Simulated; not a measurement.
Crystal: WS.

```
W S
1.0
     3.44485    0.00000    0.00000
     0.00000    3.44485    0.00000
     0.00000    0.00000    3.44485
W S
1 1
Direct
  0.50000 0.50000 0.50000
  0.00000 0.00000 0.00000
```

The cell was built by a generator and needn't be a form met in nature.

- Program: an electronic-structure code
- Task: single point
- Functional: PBE
- Potentials or basis: all-electron LAPW, scalar-relativistic
- Cutoff: 176 eV (chosen from the basis error)
- Basis error allowed: 0.001 eV/atom
- k mesh: 8 × 8 × 8
- Occupations: fermi-dirac, width 0.05 eV
- Spin: no spin polarisation

On this cell: pressure -35.5 GPa; largest force zero by symmetry; band gap on the k mesh none (metal or under the smearing width).

The same run follows on a disturbed copy (atoms moved at random, drawn with an rms of 0.05 Å):

```
CELL_PARAMETERS angstrom
3.44485 0.00000 0.00000
0.00000 3.44485 0.00000
0.00000 0.00000 3.44485
ATOMIC_POSITIONS crystal
W 0.50260 0.49535 0.50050
S 0.01259 0.00206 0.00004
```

Task: What does the disturbed cell give?

Result: The energy (extrapolated to zero smearing) moves by -1.8 meV/atom; pressure -35.5 GPa; largest force 0.167 eV/Å; band gap on the k mesh none (metal or under the smearing width).

Forces on the atoms (eV/Å):
```
W   -0.139 -0.093  0.006
S    0.139  0.093 -0.006
```

The energy falls, though the first cell shows no forces: that form is unstable against this distortion, unless noise or another electronic state is at work.

Caveats: the pressure on the cell as given is tens of GPa (some runs); the cell as given lies far from equilibrium (some runs).

Of two timed runs behind this (PBE single point; inputs of 2 atoms), the shorter took 11 s of wall time and the longer 1.7 min, on one thread of Arm Neoverse V2. Launch command: `dft run input.yaml --threads 1 --pin off --max-ram 3072MiB --backend cpu --events-out ev --progress --plain --runs-dir out`. The hosts were shared, and the program was a development build.
